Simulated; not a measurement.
# AcTe (rocksalt): from the first guess to the electronic structure, part 2 of 2

Aim: bring AcTe (rocksalt) to zero pressure, then compute its bands, density of states and charges. This structure was made by substitution into a known type, so it needn't be the compound's stable form.

DFT PBEsol, scalar-relativistic, plane waves, PAW. The steps go on from the part before.

## Step 10: Next volume: 35.953 Å³/atom

File input.yaml:

```yaml
crystal:
  lattice:
    - [0.0, 3.30049923, 3.30049923]
    - [3.30049923, 0.0, 3.30049923]
    - [3.30049923, 3.30049923, 0.0]
  atoms:
    - { symbol: Ac, position: [0.5, 0.5, 0.5] }
    - { symbol: Te, position: [0.0, 0.0, 0.0] }
basis:
  ecutwfc: 600
  ecutrho_ratio: 5
kpoints:
  mp_grid: { grid: [8, 8, 8] }
hamiltonian:
  xc: pbesol
scf:
  occupations: { method: gaussian, width: 0.05 }
output:
  forces: true
  stress: true
  eigenvalues: true
```

On the command line:

```sh
> dft run input.yaml --threads 4 --pin off --max-ram 4096MiB --backend cpu --events-out ev --progress --plain --runs-dir out
```

Standard output (excerpt; [...] marks lines left out):

```text
Warning: RAYON_NUM_THREADS=4 ignored (pool sized by the plan → 4); use --threads N
[...]
Pseudopotentials: kind: paw
Pseudopotential: Ac, paw, valence charge 21, recommended cutoff 590 eV (normal), Ac.paw
Pseudopotential: Te, paw, valence charge 16, recommended cutoff 420 eV (normal), Te.paw
Functional definition: PBEsol
[...]
Crystal: 2 atoms, lattice volume = 71.907 Å³
Basis set: ecut = 600 eV, 2421 PW (Γ), exchange–correlation on 90×90×90 points (8 copies of the dense FFT grid, shifted against one another)
Bands: 23, of which v1, the nominal top of the filled ones, is band 19 counted from 1 (18 counted from 0)
Symmetry: 48 space group operations
Space group: Fm-3m (ITA 225), of the structure as read, at distance tolerance 4.2e-5 Å
k-points: 29 of 512
[...]
SCF iter   1: F=—  HF=-22764.065168 eV  |F-HF|=—  |Δ(HF+E_count)|=         —  Δρ=4.36e-2  dr2=2.96e0  ethr=3.10e-3  ⟨swp⟩=10.2  Hψ=4159  notcnv=0
[...]
SCF iter   7: F=-22762.918191 eV  HF=-22762.918191 eV  |F-HF|=3.50e-9  |Δ(HF+E_count)|=   7.15e-8  Δρ=5.31e-6  dr2=1.03e-8  ethr=2.70e-10  ⟨swp⟩=11.2  Hψ=4067  notcnv=0
[...]
SCF converged after 7 iterations
Free energy (F): -22762.918191 eV
[...]
E sigma→0 (E₀):  -22762.917403 eV
Entropy (-TS):   -0.001576 eV (-0.788 meV/atom)
Fermi energy:    12.882822 eV
[...]
--- Forces (eV/Å), atoms counted from 1 ---
  atom   1  Ac     0.00000000     0.00000000     0.00000000
  atom   2  Te    -0.00000000     0.00000000    -0.00000000
[...]
--- Stress (GPa, compression-positive) ---
        0.000008      -0.000000      -0.000000
        0.000000       0.000008       0.000000
       -0.000000      -0.000000       0.000008
  P = ⅓ Tr σ = 0.0000 GPa (0.000 kbar)
--- Band table (eV; the first three rows and the last of 29) ---
  k-point 0: bands = ["-62.3063", "-62.3063", "-62.3022", "-62.3022", "-62.3022", "-24.5777", "-24.5777", "-24.5547", "-24.5547", "-24.5547", "-23.1790", "-2.8330", "-2.8330", "-2.8330", "0.3872", "10.3043", "10.3043", "10.3043", "12.9209", "12.9209", "12.9209", "13.3569", "13.7762"]
[...]
```

Wall time 1.8 s (4 threads of Arm Neoverse V1, shared host); peak memory 0.57 GiB.

Read off: volume 35.953 Å³/atom, pressure 0.00 GPa, metallic.

## Step 11: The way to zero pressure

```
step   level   mesh  relaxed  volume (Å³/atom)  pressure (GPa)
   2  PBEsol  6×6×6  nothing            45.582           -7.93
   3  PBEsol  6×6×6  nothing            43.303           -7.05
   4  PBEsol  6×6×6  nothing            41.138           -5.75
   5  PBEsol  6×6×6  nothing            39.081           -3.99
   6  PBEsol  6×6×6  nothing            37.127           -1.78
   7  PBEsol  6×6×6  nothing            35.877            0.10
   8  PBEsol  8×8×8  nothing            35.877            0.13
   9  PBEsol  8×8×8  nothing            36.020           -0.11
  10  PBEsol  8×8×8  nothing            35.953            0.00
```

The cell before and after:

| cell as typed | before | after | change |
| --- | --- | --- | --- |
| a (Å) | 5.052 | 4.668 | -7.6 % |
| b (Å) | 5.052 | 4.668 | -7.6 % |
| c (Å) | 5.052 | 4.668 | -7.6 % |
| volume (Å³/atom) | 45.582 | 35.953 | -21.1 % |
| shortest distance (Å) | 3.572 | 3.300 | -7.6 % |
| space group | Fm-3m | Fm-3m | same |

## Step 12: Bands and density of states at the final cell

input.yaml, as its differences from that of step 10:

```diff
@@ -13,2 +13,7 @@
   mp_grid: { grid: [8, 8, 8] }
+  band_path:
+    path:
+      - [[0.0, 0.0, 0.0], [0.5, 0.0, 0.5], [0.625, 0.25, 0.625]]
+      - [[0.375, 0.375, 0.75], [0.0, 0.0, 0.0], [0.5, 0.5, 0.5], [0.5, 0.25, 0.75], [0.5, 0.0, 0.5]]
+    npoints: 14
 hamiltonian:
@@ -17,2 +22,3 @@
   occupations: { method: gaussian, width: 0.05 }
+  n_extra_bands: 12
 output:
@@ -21 +27,9 @@
   eigenvalues: true
+  populations: true
+  hubbard: { sites: [{ species: Ac, l: f }] }
+  dos: { projected: true, de: 0.02, nscf_kmesh: { grid: [12, 12, 12] } }
+  bader: false
+  write_density: true
+  write_potential: true
+  elf: true
+  volumetric_format: npy
```

On the command line:

```sh
> dft run input.yaml --threads 4 --pin off --max-ram 4096MiB --backend cpu --events-out ev --progress --plain --runs-dir out
```

Standard output:

```text
Warning: RAYON_NUM_THREADS=4 ignored (pool sized by the plan → 4); use --threads N
Ac: projections on atomic orbitals take those of the free atom [Xe 4f14] 5d10 5f0 6s2 6p6 6d1 7s2, of charge +0.00 (hamiltonian.pseudopotentials.projection_atoms); the dataset's partial waves leave at most 8.6e-6 of an orbital's norm unspanned inside its sphere
scf.n_extra_bands = 12 over 19 filled bands (N_el = 37.0): the run solves 31 bands
Engine: dft, aarch64-unknown-linux-gnu
[... 4 set-up lines as earlier in the session ...]
  exchange = pbesol_x
  correlation = pbesol_c
Crystal: 2 atoms, lattice volume = 71.907 Å³
Basis set: ecut = 600 eV, 2421 PW (Γ), exchange–correlation on 90×90×90 points (8 copies of the dense FFT grid, shifted against one another)
Bands: 31, of which v1, the nominal top of the filled ones, is band 19 counted from 1 (18 counted from 0)
[... 2 set-up lines as earlier in the session ...]
k-points: 29 of 512
Non-local potential: Ac, projectors of the file, l = 0: 3, l = 1: 3, l = 2: 3, l = 3: 3
Non-local potential: Te, projectors of the file, l = 0: 2, l = 1: 2, l = 2: 2, l = 3: 2
PAW form: soft (Blöchl's): semilocal exchange-correlation on the pseudo side does not see the compensation charge
PAW frozen core: Ac, regenerated for the run's functional, and the local potential with it (the file was generated under x = pbe(κ = 0.804, μ = 0.2195149727645171), c = pbe(β = 0.06672455060314922))
PAW frozen core: Te, regenerated for the run's functional, and the local potential with it (the file was generated under x = pbe(κ = 0.804, μ = 0.2195149727645171), c = pbe(β = 0.06672455060314922))
PAW one-centre angular grid: Ac, 590 points (default); XC on 64 Gauss nodes
PAW one-centre angular grid: Te, 590 points (default); XC on 64 Gauss nodes
Initial density: superposition of atomic densities (chi_scale 0.1, normalization cell, long waves kept (reshape's long-wave potential 0.00 eV rms))
Initial wavefunctions: pseudopotential atomic-orbital guess
Functional: x = pbesol(κ = 0.804, μ = 0.12345679012345678), c = pbesol(β = 0.046)
SCF iter   1: F=—  HF=-22764.063934 eV  |F-HF|=—  |Δ(HF+E_count)|=         —  Δρ=4.33e-2  dr2=2.89e0  ethr=3.10e-3  ⟨swp⟩=9.4  Hψ=5603  notcnv=0  defer=2
preconditioner: auto → none  [insulator: Δε(μ)=0.147 eV  Ē_g=7.603 eV  σ=0.050 eV  W_gap=0.55  n_scr=14 (ndim 8)  ℏωp=13.1 eV  f_vac=0.000  D(μ)=2.39/eV (n_scr^D=14)  ε∞_Penn≈4.0]
SCF iter   2: F=—  HF=-22762.997788 eV  |F-HF|=—  |Δ(HF+E_count)|=    1.07e0  Δρ=1.28e-2  dr2=2.15e-1  ethr=3.10e-3  ⟨swp⟩=3.6  Hψ=1862  notcnv=0  defer=206
SCF iter   3: F=—  HF=-22762.922283 eV  |F-HF|=—  |Δ(HF+E_count)|=   7.55e-2  Δρ=5.67e-3  dr2=1.69e-2  ethr=5.80e-4  ⟨swp⟩=3.3  Hψ=1435  notcnv=0  defer=206
SCF iter   4: F=—  HF=-22762.918326 eV  |F-HF|=—  |Δ(HF+E_count)|=   3.96e-3  Δρ=5.84e-4  dr2=2.89e-4  ethr=4.56e-5  ⟨swp⟩=2.4  Hψ=1027  notcnv=0  defer=206
SCF iter   5: F=—  HF=-22762.918203 eV  |F-HF|=—  |Δ(HF+E_count)|=   1.23e-4  Δρ=1.34e-4  dr2=1.18e-5  ethr=7.82e-7  ⟨swp⟩=2.4  Hψ=1149  notcnv=0  defer=206
SCF iter   6: F=—  HF=-22762.918191 eV  |F-HF|=—  |Δ(HF+E_count)|=   1.20e-5  Δρ=2.52e-5  dr2=5.97e-7  ethr=3.20e-8  ⟨swp⟩=2.4  Hψ=1064  notcnv=0  defer=206
SCF iter   7: F=-22762.918191 eV  HF=-22762.918191 eV  |F-HF|=2.63e-9  |Δ(HF+E_count)|=   6.95e-8  Δρ=5.08e-6  dr2=8.51e-9  ethr=2.70e-10  ⟨swp⟩=18.8  Hψ=8207  notcnv=0
SCF 1 converged in 7 iterations: F = -22762.918191 eV  dr2 = 8.51e-9
NSCF: frozen V_eff on 86 k-points
NSCF: frozen V_eff on 72 k-points
SCF converged after 7 iterations
Free energy (F): -22762.918191 eV
Harris-Foulkes:  -22762.918191 eV  (|F-HF|=2.63e-9)
Internal energy: -22762.916615 eV  (E = F + TS)
E sigma→0 (E₀):  -22762.917403 eV
Entropy (-TS):   -0.001576 eV (-0.788 meV/atom)
Fermi energy:    12.882815 eV
--- Per-component energies (eV) ---
  E_band       = -864.300773
  E_kinetic    = 579.420795
  E_local      = -4542.917450  (includes V_loc(G=0)·N_el)
  E_nonlocal   = 326.578369
  E_hartree    = 1960.601512
  E_xc         = -738.174360
  E_vxc        = -329.476982  (∫ρ·V_xc dr)
  E_paw        = -16064.756763  (= ΣΔE_a)
  E_vpaw       = -819.112342  (= ΣTr[D̂ρ^β])
  E_aug_tail   = 0.000698  (compensation charges beyond the density's cutoff)
  E_ewald      = -4284.282040
  E_core_change = 0.612624  (= ΣΔE_core)
  E_smearing   = -0.001576  (= −TS)
  E_closure    = -0.000000  (closes the sum)
  Σ components = -22762.918191   (vs F -22762.918191, Δ=0.00e0)
--- Forces (eV/Å), atoms counted from 1 ---
  atom   1  Ac     0.00000000    -0.00000000     0.00000000
  atom   2  Te    -0.00000000     0.00000000    -0.00000000
  max |Σ_I F_I| component: 2.42e-28 eV/Å
--- Stress (GPa, compression-positive) ---
       -0.000030      -0.000000      -0.000000
        0.000000      -0.000030       0.000000
       -0.000000       0.000000      -0.000030
  P = ⅓ Tr σ = -0.0000 GPa (-0.000 kbar)
--- Band table (eV; the first three rows and the last of 29) ---
  k-point 0: bands = ["-62.3064", "-62.3064", "-62.3023", "-62.3023", "-62.3023", "-24.5776", "-24.5776", "-24.5547", "-24.5547", "-24.5547", "-23.1790", "-2.8331", "-2.8331", "-2.8331", "0.3872", "10.3043", "10.3043", "10.3043", "12.9208", "12.9208", "12.9208", "13.3569", "13.7762", "13.7762", "15.3734", "17.7214", "17.7214", "17.7214", "18.4485", "18.4485", "18.4485"]
  k-point 1: bands = ["-62.3064", "-62.3064", "-62.3023", "-62.3023", "-62.3023", "-24.5777", "-24.5777", "-24.5547", "-24.5546", "-24.5546", "-23.1770", "-2.9607", "-2.8355", "-2.8355", "0.5949", "9.6139", "9.9831", "9.9831", "12.9140", "13.1381", "13.1381", "14.1914", "14.3096", "14.3096", "15.8217", "17.6589", "17.6589", "17.7311", "18.3298", "18.4477", "18.4477"]
  k-point 2: bands = ["-62.3064", "-62.3064", "-62.3023", "-62.3023", "-62.3023", "-24.5778", "-24.5778", "-24.5546", "-24.5545", "-24.5545", "-23.1722", "-3.2250", "-2.8413", "-2.8413", "1.0686", "8.5147", "9.4190", "9.4190", "13.0557", "13.7192", "13.7192", "15.4963", "15.4963", "15.7951", "16.6845", "17.3809", "17.3809", "17.7548", "17.8105", "18.5084", "18.5084"]
  k-point 28: bands = ["-62.3064", "-62.3064", "-62.3023", "-62.3023", "-62.3023", "-24.5827", "-24.5776", "-24.5544", "-24.5544", "-24.5540", "-23.1548", "-3.1087", "-3.1087", "-3.0891", "1.1218", "8.6089", "9.4625", "9.4625", "13.5079", "13.5079", "15.0201", "15.9531", "16.7098", "16.7098", "16.7227", "17.5227", "17.6243", "17.7320", "17.8354", "17.8354", "19.8481"]
--- Löwdin populations: 2 sites ---
  site symbol       q [e]
     0     Ac     21.2441
     1     Te     15.7135
  spilling = 0.001145 (of n_electrons = 37.000000)
--- Occupation matrices: 1 shell (Löwdin-built; ε = 2.00e-2, provisional) ---
  Ac0 f_5F: site group Oh (m-3m)
  Ac0 f_5F -      Tr n = 0.2348  λ = 0.018 0.028 0.028 0.028 0.044 0.044 0.044  [7× z3 0.14 (T1u 0.43) T1u(0.43)]
  Tr n, λ and their labels are of the run-group-symmetrised matrices; stabiliser: 96 of 96 elements of G0×{1,Θ} (closed), max defect 2.0e-16 at τ = 4.2e-3
```

Run time: 6.7 s. Hardware: 4 threads of Arm Neoverse V1, shared host; peak memory 0.61 GiB.

Read off: volume 35.953 Å³/atom, pressure 0.00 GPa, metallic.

Levels next to the Fermi level at the named points, in eV from the Fermi level:

```
point             filled           empty
    Γ  -2.58 -2.58 -2.58  0.04 0.04 0.04
    X  -2.81 -2.81 -1.68  1.89 2.08 3.49
    U  -3.48 -3.44 -0.46  2.31 2.54 2.66
    K  -3.48 -3.44 -0.46  2.31 2.54 2.66
    L  -5.52 -4.03 -4.03  1.34 2.46 2.60
    W  -4.27 -3.42 -3.42  0.62 0.62 2.14
```

Bands that cross the Fermi level on the path (counted from 0), with the number of crossings: 18: 3.

States per cell in windows of 1 eV (zero at the Fermi level), total and by projection:

```
from  to  total  Ac 5f  Ac 6d  Te 5p
  -7  -6   0.00   0.00   0.00   0.00
  -6  -5   0.30   0.01   0.07   0.16
  -5  -4   1.47   0.07   0.27   0.88
  -4  -3   3.91   0.15   0.91   2.67
  -3  -2   0.32   0.04   0.03   0.24
  -2  -1   0.16   0.01   0.14   0.01
  -1   0   0.80   0.09   0.62   0.05
   0   1   1.39   0.24   0.93   0.07
   1   2   2.24   0.42   1.38   0.09
   2   3   3.61   0.91   1.81   0.22
   3   4   4.25   2.29   1.22   0.16
   4   5   8.52   6.72   0.98   0.15
```


Axes a, b and c in the maps are those of this run's conventional cell (a, b, c = 6.601, 6.601, 6.601 Å).

Density in a lattice plane of the grid's cell (edges 6.60 and 6.60 Å, at 0.000 of the third edge), which holds Ac and Te.

Ten even steps from ' ' (0.02 e/Å³) to '@' (46.44 e/Å³):
```
::..                  ::::::                  ..
                                                
                                                
                                                
                                                
                                                
                                                
                                                
::::                  ..::..                  ::
@@::..              ..::--::..              ..::
::::                  ..::..                  ::
                                                
                                                
                                                
                                                
                                                
                                                
                                                
::..                  ::::::                  ..
--::..              ..::@@::..              ..::
```
Columns run along the first of these edges and rows up along the second, over one cell in 24 and 20 even steps from the bottom left corner. Atoms in the plane (fractional): Ac at (0.00, 0.50), Ac at (0.50, 0.00), Te at (0.00, 0.00), Te at (0.50, 0.50).

ELF in the same plane.

Values, 12 rows by 12 columns:
```
0.17 0.42 0.65 0.24 0.46 0.66 0.36 0.65 0.46 0.24 0.65 0.42
0.60 0.65 0.59 0.18 0.14 0.46 0.57 0.46 0.14 0.18 0.59 0.65
0.26 0.24 0.18 0.13 0.18 0.24 0.26 0.24 0.18 0.13 0.18 0.24
0.57 0.46 0.14 0.18 0.59 0.65 0.60 0.65 0.59 0.18 0.14 0.46
0.36 0.66 0.46 0.24 0.65 0.42 0.17 0.42 0.65 0.24 0.46 0.65
0.01 0.36 0.57 0.26 0.60 0.17 0.16 0.17 0.60 0.26 0.57 0.36
0.36 0.65 0.46 0.24 0.65 0.42 0.17 0.42 0.65 0.24 0.46 0.66
0.57 0.46 0.14 0.18 0.59 0.65 0.60 0.65 0.59 0.18 0.14 0.46
0.26 0.24 0.18 0.13 0.18 0.24 0.26 0.24 0.18 0.13 0.18 0.24
0.60 0.65 0.59 0.18 0.14 0.46 0.57 0.46 0.14 0.18 0.59 0.65
0.17 0.42 0.65 0.24 0.46 0.65 0.36 0.66 0.46 0.24 0.65 0.42
0.16 0.17 0.60 0.26 0.57 0.36 0.01 0.36 0.57 0.26 0.60 0.17
```
Columns run along the first of these edges and rows up along the second, over one cell in 12 and 12 even steps from the bottom left corner. Atoms in the plane (fractional): Ac at (0.00, 0.50), Ac at (0.50, 0.00), Te at (0.00, 0.00), Te at (0.50, 0.50).

Both are smooth fields of the valence electrons: close to the nuclei they are not physical.

The highest ELF values outside the cores: 0.69 beside Te, off the lines to its neighbours, 1.3 Å from Te.

## Step 13: Summary of results

What follows sums up all 2 parts. Changes of volume or cell count from the first structure of part 1.

| quantity | value |
| --- | --- |
| space group | Fm-3m (No. 225) |
| conventional cell | a = 6.601 Å, b = 6.601 Å, c = 6.601 Å, α = 90.00°, β = 90.00°, γ = 90.00° |
| volume | 35.953 Å³/atom |
| pressure | 0.00 GPa |
| gap | none (metal) |
| states at the Fermi level | 1.2 per eV per cell |
| highest ELF outside the cores | 0.69, about 1.3 Å from Te |

What this shows: From the first run shown, the volume went from 45.58 to 35.95 Å³/atom (-21.1 %) in 9 runs, where the pressure is zero within 0.01 GPa. There is no gap at this level of theory; the largest share of the states at the Fermi level is Ac 6d (75 % of the projected weight). Spin–orbit coupling is left out, though the cell holds Ac; in elements this heavy it can shift levels and gaps by tenths of an eV. Spin polarisation wasn't allowed in this run.
